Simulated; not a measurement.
# The pair F···CHF₃, charge −1: a pair, distance and angle

Aim: map the energy of the pair F···CHF₃, charge −1 over two coordinates, and find its wells, ridges and stiffness.

Computed with an electronic-structure code. Level: RKS PBE0-D4/def2-SVPD.

## Step 1: Starting geometry

6 atoms, charge -1, spin multiplicity 1.

Atoms are counted from 1 here; the program's logs count them from 0.

Bond lengths: F2–C3 1.383 Å, C3–F4 1.383 Å, C3–F5 1.383 Å, C3–H6 1.197 Å. Angles: F2–C3–F4 105.0°, F2–C3–F5 105.0°, F2–C3–H6 113.6°, F4–C3–F5 105.0°, F4–C3–H6 113.6°, F5–C3–H6 113.6°.

Coordinates:

```
F     0.0562    0.2767   -2.2545
F    -0.0322    1.1462    1.0627
C    -0.0089   -0.0440    0.3582
F     1.0792   -0.7355    0.8591
F    -1.1149   -0.7453    0.8034
H     0.0206    0.1019   -0.8290
```

This geometry comes from a loose relaxation at PBE in a small basis, which is not shown.

## Step 2: The minimum at this level

File input.yaml:

```yaml
crystal:
  periodic: [false, false, false]
  atoms:
    - { symbol: F, position_ang: [0.056176, 0.276749, -2.254459] }
    - { symbol: F, position_ang: [-0.032163, 1.146161, 1.062696] }
    - { symbol: C, position_ang: [-0.008937, -0.043964, 0.358221] }
    - { symbol: F, position_ang: [1.079205, -0.735487, 0.85915] }
    - { symbol: F, position_ang: [-1.114879, -0.745311, 0.803426] }
    - { symbol: H, position_ang: [0.020598, 0.101852, -0.829035] }
total_charge: -1
basis:
  gaussian: { orbitals: def2-SVPD }
hamiltonian:
  xc: pbe0
  dispersion: d4
output:
  forces: true
relax:
  f_tol: 0.003
  max_steps: 120
```

Command:

```sh
> dft run input.yaml --threads 1 --pin off --max-ram 2560MiB --backend cpu --events-out ev --progress --plain --runs-dir out
```

Output (excerpt; [...] marks lines left out):

```text
Warning: RAYON_NUM_THREADS=1 ignored (pool sized by the plan → 1); use --threads N
[...]
Functional definition: PBE0
[...]
973 factors; their error is unknown
[...]
mean field -11902.42747998 eV, -437.4061421342 hartree, gradient 6.6e-6 eV, S^2 0.000000; 0 other end points of the search recorded, 0 dependent functions left out
[...]
reference -11902.42751013 eV, -437.4061432422 hartree; 22, 22 occupied and 98, 98 virtual orbitals, 973 factors
relax step   1: F+E_penalty+E_count = -11902.48776691 eV  Δ(F+E_penalty+E_count) = +0.000e0 eV  max|allowed force component| = 8.057e-1 eV/Å  Δτ_max = 0.0000 Å  (27 SCF iters, accepted)
[...]
relax step   6: F+E_penalty+E_count = -11902.52294982 eV  Δ(F+E_penalty+E_count) = -2.036e-5 eV  max|allowed force component| = 1.713e-2 eV/Å  Δτ_max = 0.0034 Å  (30 SCF iters, accepted)
[...]
relax step   7: F+E_penalty+E_count = -11902.52297783 eV  Δ(F+E_penalty+E_count) = -2.801e-5 eV  max|allowed force component| = 3.292e-4 eV/Å  Δτ_max = 0.0019 Å  (20 SCF iters, accepted)
973 factors; their error is unknown
[...]
mean field -11902.46252359 eV, -437.4074299632 hartree, gradient 8.3e-5 eV, S^2 0.000000; 1 other end points of the search recorded, 0 dependent functions left out
[...]
reference -11902.46255357 eV, -437.4074310648 hartree; 22, 22 occupied and 98, 98 virtual orbitals, 973 factors
Total energy: -11902.52300781 eV, -437.4096527170 hartree
Atom 0 at     0.056044     0.276517    -2.251565 Å, force     0.000004     0.000007    -0.000086 eV/Å
Atom 1 at    -0.031720     1.129050     1.048319 Å, force    -0.000003    -0.000111     0.000066 eV/Å
Atom 2 at    -0.008990    -0.044371     0.361204 Å, force     0.000010     0.000042    -0.000329 eV/Å
Atom 3 at     1.063205    -0.724801     0.848002 Å, force    -0.000087     0.000043     0.000071 eV/Å
Atom 4 at    -1.098428    -0.734468     0.793003 Å, force     0.000082     0.000044     0.000080 eV/Å
Atom 5 at     0.019890     0.098073    -0.798965 Å, force    -0.000006    -0.000024     0.000198 eV/Å
Dipole moment:    -0.034077    -0.168145     1.369041 e Å
```

Wall time 13 s (1 thread of Intel Xeon 6975P-C (Granite Rapids), shared host); peak memory 0.22 GiB.

Step by step:

```tsv
step	energy from step 1 (eV)	largest force component (eV/Å)
1	0.0000	0.8057
2	-0.0271	0.3692
3	-0.0333	0.1351
4	-0.0340	0.1130
5	-0.0352	0.0394
6	-0.0352	0.0171
7	-0.0352	0.0003
```

Distances of close pairs at the start and the end, largest changes first:

```tsv
bond	before (Å)	after (Å)	change (Å)
C3–H6	1.197	1.169	-0.027
F2–C3	1.383	1.360	-0.023
C3–F5	1.383	1.360	-0.023
C3–F4	1.383	1.360	-0.023
```

## Step 3: Reference: CHF3 by itself, as typed

File input.yaml:

```yaml
crystal:
  periodic: [false, false, false]
  atoms:
    - { symbol: F, position_ang: [-0.03172, 1.12905, 1.048319] }
    - { symbol: C, position_ang: [-0.00899, -0.044371, 0.361204] }
    - { symbol: F, position_ang: [1.063205, -0.724801, 0.848002] }
    - { symbol: F, position_ang: [-1.098428, -0.734468, 0.793003] }
    - { symbol: H, position_ang: [0.01989, 0.098073, -0.798965] }
basis:
  gaussian: { orbitals: def2-SVPD }
hamiltonian:
  xc: pbe0
  dispersion: d4
output:
  forces: true
```

Command:

```sh
> dft run input.yaml --threads 1 --pin off --max-ram 2560MiB --backend cpu --events-out ev --progress --plain --runs-dir out
```

Output (excerpt; [...] marks lines left out):

```text
Warning: RAYON_NUM_THREADS=1 ignored (pool sized by the plan → 1); use --threads N
[...]
[... 1 set-up line as earlier in the session ...]
[...]
788 factors; their error is unknown
[...]
mean field -9188.51552614 eV, -337.6717173862 hartree, gradient 6.2e-5 eV, S^2 0.000000; 0 other end points of the search recorded, 0 dependent functions left out
[...]
reference -9188.51555568 eV, -337.6717184718 hartree; 17, 17 occupied and 80, 80 virtual orbitals, 788 factors
Total energy: -9188.55389607 eV, -337.6731274550 hartree
Atom 0 at    -0.031720     1.129050     1.048319 Å, force     0.033641    -0.620196    -1.213189 eV/Å
Atom 1 at    -0.008990    -0.044371     0.361204 Å, force    -0.031311    -0.154331     1.257783 eV/Å
Atom 2 at     1.063205    -0.724801     0.848002 Å, force    -0.635990     0.513489    -1.090830 eV/Å
Atom 3 at    -1.098428    -0.734468     0.793003 Å, force     0.686023     0.519401    -1.057194 eV/Å
Atom 4 at     0.019890     0.098073    -0.798965 Å, force    -0.052362    -0.258362     2.103430 eV/Å
Dipole moment:     0.010298     0.050780    -0.413676 e Å
```

It took 0.97 s on 1 thread of Intel Xeon 6975P-C (Granite Rapids), shared host; peak memory 0.16 GiB.

## Step 4: The part F− alone, at the geometry typed

File input.yaml:

```yaml
crystal:
  periodic: [false, false, false]
  atoms:
    - { symbol: F, position_ang: [0.056044, 0.276517, -2.251565] }
total_charge: -1
basis:
  gaussian: { orbitals: def2-SVPD }
hamiltonian:
  xc: pbe0
```

Command:

```sh
> dft run input.yaml --threads 1 --pin off --max-ram 2560MiB --backend cpu --events-out ev --progress --plain --runs-dir out
```

Output:

```text
Warning: RAYON_NUM_THREADS=1 ignored (pool sized by the plan → 1); use --threads N
Engine: dft, x86_64-unknown-linux-gnu
[... 1 set-up line as earlier in the session ...]
  parameter a = 0.25
  parameter kappa = 0.804
  parameter beta = 0.06672455060314922
  exchange = (1 - a)*pbe_x(kappa = kappa, mu = beta*pi^2/3) + a*exact_x
  correlation = pbe_c(beta = beta)
155 factors; their error is unknown
mean field evaluation 1: about -2685.9824 eV, gradient 1.2e2 eV
mean field evaluation 2: about -2676.8569 eV, gradient 1.4e2 eV
mean field evaluation 4: about -2712.4875 eV, gradient 3.1e-1 eV
mean field evaluation 8: about -2712.5157 eV, gradient 3.1e-3 eV
mean field -2712.51572559 eV, -99.6831143061 hartree, gradient 1.7e-5 eV, S^2 0.000000; 0 other end points of the search recorded, 0 dependent functions left out
reference -2712.51574108 eV, -99.6831148753 hartree; 5, 5 occupied and 18, 18 virtual orbitals, 155 factors
Total energy: -2712.51574108 eV, -99.6831148753 hartree
```

Wall time 0.08 s (1 thread of Intel Xeon 6975P-C (Granite Rapids), shared host); peak memory 0.077 GiB.

## Step 5: The grid

First coordinate, distance H6···F1: 15 values from 1.230 to 3.230 Å. Second coordinate, turn of F1 about H6: 15 values from −120.0 °.

Nothing else is relaxed (both partners rigid). Energies count from the ion and the molecule far apart, frozen as in the relaxed pair, each in its own basis (no counterpoise correction). Points are written as (first, second).

Below, 3 of the grid's runs; all are launched alike.

## Step 6: The run at (1.840 Å, −51.4°)

File input.yaml:

```yaml
crystal:
  periodic: [false, false, false]
  atoms:
    - { symbol: F, position_ang: [-1.389493, 0.206667, -1.976864] }
    - { symbol: F, position_ang: [-0.03172, 1.12905, 1.048319] }
    - { symbol: C, position_ang: [-0.00899, -0.044371, 0.361204] }
    - { symbol: F, position_ang: [1.063205, -0.724801, 0.848002] }
    - { symbol: F, position_ang: [-1.098428, -0.734468, 0.793003] }
    - { symbol: H, position_ang: [0.01989, 0.098073, -0.798965] }
total_charge: -1
basis:
  gaussian: { orbitals: def2-SVPD }
hamiltonian:
  xc: pbe0
  dispersion: d4
output:
  forces: true
```

Command:

```sh
> dft run input.yaml --threads 1 --pin off --max-ram 2560MiB --backend cpu --events-out ev --progress --plain --runs-dir out
```

Output (excerpt; [...] marks lines left out):

```text
Warning: RAYON_NUM_THREADS=1 ignored (pool sized by the plan → 1); use --threads N
[...]
[... 1 set-up line as earlier in the session ...]
[...]
973 factors; their error is unknown
[...]
mean field -11902.06678129 eV, -437.3928867020 hartree, gradient 2.1e-5 eV, S^2 0.000000; 0 other end points of the search recorded, 0 dependent functions left out
[...]
reference -11902.06681144 eV, -437.3928878097 hartree; 22, 22 occupied and 98, 98 virtual orbitals, 973 factors
Total energy: -11902.12737590 eV, -437.3951135127 hartree
Atom 0 at    -1.389493     0.206667    -1.976864 Å, force     0.474685     0.042619     0.038373 eV/Å
Atom 1 at    -0.031720     1.129050     1.048319 Å, force     0.085808    -0.201906    -0.421885 eV/Å
Atom 2 at    -0.008990    -0.044371     0.361204 Å, force    -0.477878    -0.038974    -0.378658 eV/Å
Atom 3 at     1.063205    -0.724801     0.848002 Å, force     0.115722    -0.013018    -0.119491 eV/Å
Atom 4 at    -1.098428    -0.734468     0.793003 Å, force     0.759879     0.409246    -0.528737 eV/Å
Atom 5 at     0.019890     0.098073    -0.798965 Å, force    -0.958217    -0.197966     1.410398 eV/Å
Dipole moment:     0.871944    -0.149753     1.386456 e Å
```

It took 1.6 s on 1 thread of Intel Xeon 6975P-C (Granite Rapids), shared host; peak memory 0.22 GiB.

That is −24 kcal/mol from the zero.

## Step 7: Point (1.461 Å, 0.0°)

input.yaml: that of step 6 with these lines changed.

```diff
@@ -3,3 +3,3 @@
   atoms:
-    - { symbol: F, position_ang: [-1.389493, 0.206667, -1.976864] }
+    - { symbol: F, position_ang: [0.055971, 0.276156, -2.248622] }
     - { symbol: F, position_ang: [-0.03172, 1.12905, 1.048319] }
```

Command:

```sh
> dft run input.yaml --threads 1 --pin off --max-ram 2560MiB --backend cpu --events-out ev --progress --plain --runs-dir out
```

Output (excerpt; [...] marks lines left out):

```text
Warning: RAYON_NUM_THREADS=1 ignored (pool sized by the plan → 1); use --threads N
[...]
[... 1 set-up line as earlier in the session ...]
[...]
973 factors; their error is unknown
[...]
mean field -11902.46247194 eV, -437.4074280651 hartree, gradient 6.9e-6 eV, S^2 0.000000; 0 other end points of the search recorded, 0 dependent functions left out
[...]
reference -11902.46250192 eV, -437.4074291666 hartree; 22, 22 occupied and 98, 98 virtual orbitals, 973 factors
Total energy: -11902.52298639 eV, -437.4096519298 hartree
Atom 0 at     0.055971     0.276156    -2.248622 Å, force     0.000355     0.001750    -0.014280 eV/Å
Atom 1 at    -0.031720     1.129050     1.048319 Å, force    -0.000115     0.002330     0.004120 eV/Å
Atom 2 at    -0.008990    -0.044371     0.361204 Å, force    -0.000147    -0.000732     0.005907 eV/Å
Atom 3 at     1.063205    -0.724801     0.848002 Å, force     0.002351    -0.001844     0.003658 eV/Å
Atom 4 at    -1.098428    -0.734468     0.793003 Å, force    -0.002517    -0.001866     0.003534 eV/Å
Atom 5 at     0.019890     0.098073    -0.798965 Å, force     0.000073     0.000362    -0.002940 eV/Å
Dipole moment:    -0.033984    -0.167678     1.365236 e Å
```

It took 1.8 s on 1 thread of Intel Xeon 6975P-C (Granite Rapids), shared host; peak memory 0.22 GiB.

That is −34 kcal/mol from the zero.

## Step 8: Grid point (1.840 Å, 0.0°)

input.yaml: that of step 7 with these lines changed.

```diff
@@ -3,3 +3,3 @@
   atoms:
-    - { symbol: F, position_ang: [0.055971, 0.276156, -2.248622] }
+    - { symbol: F, position_ang: [0.06533, 0.322352, -2.624679] }
     - { symbol: F, position_ang: [-0.03172, 1.12905, 1.048319] }
```

Command:

```sh
> dft run input.yaml --threads 1 --pin off --max-ram 2560MiB --backend cpu --events-out ev --progress --plain --runs-dir out
```

Output (excerpt; [...] marks lines left out):

```text
Warning: RAYON_NUM_THREADS=1 ignored (pool sized by the plan → 1); use --threads N
[...]
[... 1 set-up line as earlier in the session ...]
[...]
973 factors; their error is unknown
[...]
mean field -11902.27393661 eV, -437.4004995193 hartree, gradient 3.5e-5 eV, S^2 0.000000; 0 other end points of the search recorded, 0 dependent functions left out
[...]
reference -11902.27396744 eV, -437.4005006522 hartree; 22, 22 occupied and 98, 98 virtual orbitals, 973 factors
Total energy: -11902.33078097 eV, -437.4025885112 hartree
Atom 0 at     0.065330     0.322352    -2.624679 Å, force    -0.018653    -0.092060     0.749468 eV/Å
Atom 1 at    -0.031720     1.129050     1.048319 Å, force     0.010707    -0.225639    -0.381119 eV/Å
Atom 2 at    -0.008990    -0.044371     0.361204 Å, force     0.007667     0.037932    -0.308382 eV/Å
Atom 3 at     1.063205    -0.724801     0.848002 Å, force    -0.226440     0.175900    -0.337772 eV/Å
Atom 4 at    -1.098428    -0.734468     0.793003 Å, force     0.241744     0.177993    -0.325854 eV/Å
Atom 5 at     0.019890     0.098073    -0.798965 Å, force    -0.015025    -0.074126     0.603659 eV/Å
Dipole moment:    -0.045088    -0.222490     1.811473 e Å
```

Run time: 1.7 s. Hardware: 1 thread of Intel Xeon 6975P-C (Granite Rapids), shared host; peak memory 0.22 GiB.

That is −29 kcal/mol from the zero.

## Step 9: Energy over the grid

225 points were computed. Energies in kcal/mol, from the ion and the molecule far apart, frozen as in the relaxed pair, each in its own basis (no counterpoise correction):

| turn of F1 about H6 (°) ↓, distance H6···F1 (Å) → | 1.230 | 1.279 | 1.361 | 1.461 | 1.576 | 1.703 | 1.840 | 1.988 | 2.143 | 2.307 | 2.478 | 2.657 | 2.842 | 3.033 | 3.230 |
| --- | --- | --- | --- | --- | --- | --- | --- | --- | --- | --- | --- | --- | --- | --- | --- |
| 120.0 | 444 | 451 | 464 | 478 | 485 | 480 | 461 | 425 | 371 | 304 | 230 | 157 | 97 | 56 | 30 |
| 102.9 | 156 | 147 | 135 | 121 | 107 | 93 | 77 | 61 | 45 | 31 | 19 | 11 | 5 | 1 | −1 |
| 85.7 | 49 | 41 | 29 | 17 | 8 | 1 | −4 | −7 | −9 | −10 | −10 | −9 | −9 | −8 | −7 |
| 68.6 | 8 | 2 | −6 | −12 | −16 | −19 | −19 | −19 | −18 | −16 | −15 | −13 | −12 | −10 | −9 |
| 51.4 | −12 | −15 | −20 | −23 | −25 | −25 | −24 | −23 | −21 | −19 | −17 | −15 | −13 | −12 | −10 |
| 34.3 | −22 | −25 | −28 | −29 | −30 | −29 | −27 | −25 | −23 | −20 | −18 | −16 | −14 | −12 | −11 |
| 17.1 | −27 | −29 | −32 | −33 | −32 | −31 | −29 | −26 | −24 | −21 | −19 | −16 | −15 | −13 | −11 |
| 0.0 | −29 | −31 | −33 | −34 | −33 | −31 | −29 | −26 | −24 | −21 | −19 | −17 | −15 | −13 | −12 |
| −17.1 | −27 | −29 | −32 | −33 | −32 | −31 | −29 | −26 | −24 | −21 | −19 | −16 | −15 | −13 | −11 |
| −34.3 | −22 | −25 | −28 | −29 | −30 | −29 | −27 | −25 | −23 | −20 | −18 | −16 | −14 | −12 | −11 |
| −51.4 | −12 | −15 | −20 | −23 | −25 | −25 | −24 | −23 | −21 | −19 | −17 | −15 | −13 | −12 | −10 |
| −68.6 | 8 | 2 | −5 | −12 | −16 | −18 | −19 | −19 | −18 | −16 | −15 | −13 | −12 | −10 | −9 |
| −85.7 | 51 | 42 | 30 | 19 | 10 | 2 | −3 | −6 | −8 | −9 | −9 | −9 | −8 | −8 | −7 |
| −102.9 | 163 | 155 | 143 | 131 | 117 | 102 | 86 | 68 | 51 | 36 | 23 | 13 | 6 | 2 | 0 |
| −120.0 | 466 | 476 | 492 | 508 | 517 | 511 | 487 | 455 | 403 | 336 | 258 | 178 | 111 | 64 | 34 |

The largest force on an atom (eV/Å) at each point:

```tsv
turn of F1 about H6 (°) ↓, distance H6···F1 (Å) →	1.230	1.279	1.361	1.461	1.576	1.703	1.840	1.988	2.143	2.307	2.478	2.657	2.842	3.033	3.230
120.0	58	59	60	60	58	55	45	47	44	41	35	26	17	11	7
102.9	23	23	22	21	20	18	16	13	10	8	6	4	3	3	3
85.7	11	10	8	7	5	4	3	2	2	2	2	2	2	2	2
68.6	6	5	4	3	2	2	2	2	2	2	2	2	2	2	2
51.4	4	3	2	2	2	2	2	2	2	2	2	2	2	2	2
34.3	3	2	1	1	1	1	1	1	1	2	2	2	2	2	2
17.1	2	2	1	1	1	1	1	1	1	1	2	2	2	2	2
0.0	2	1	1	0	0	1	1	1	1	1	1	2	2	2	2
−17.1	2	2	1	1	1	1	1	1	1	1	2	2	2	2	2
−34.3	3	2	1	1	1	1	1	1	1	2	2	2	2	2	2
−51.4	4	3	2	2	2	2	2	2	2	2	2	2	2	2	2
−68.6	6	5	4	3	2	2	2	2	2	2	2	2	2	2	2
−85.7	11	10	9	7	5	4	3	2	2	2	2	2	2	2	2
−102.9	24	24	23	23	21	20	17	14	11	8	6	5	4	3	3
−120.0	60	61	62	61	59	46	40	36	44	42	37	29	19	12	7
```

## Step 10: What came out

| quantity | value |
| --- | --- |
| lowest point | (1.461 Å, 0.0°), −34 kcal/mol |
| highest computed point | (1.576 Å, −120.0°), 551 kcal/mol above the lowest |
| largest force on an atom (eV/Å) | 0 at (1.461 Å, 0.0°) to 62 at (1.361 Å, −120.0°); 0 at the lowest point |
| time for the whole task | 7.6 min on 1 thread, shared host |

What this shows: The lowest computed point is at (1.461 Å, 0.0°), −34 kcal/mol from the ion and the molecule far apart, frozen as in the relaxed pair, each in its own basis (no counterpoise correction). The grid is coarse, so the lowest point of the scanned range may lie between grid points; coordinates that were held can hide deeper minima. The grid shows no other well, apart from its symmetry copies. The highest computed point, (1.576 Å, −120.0°), lies 551 kcal/mol above the lowest. Round the minimum the two coordinates are nearly uncoupled. Between some neighbouring points the energy changes steeply, from close contacts of the rigid frames or a change of state; the map doesn't tell which. No counterpoise correction was made, so wells between separate parts tend to come out somewhat too deep.
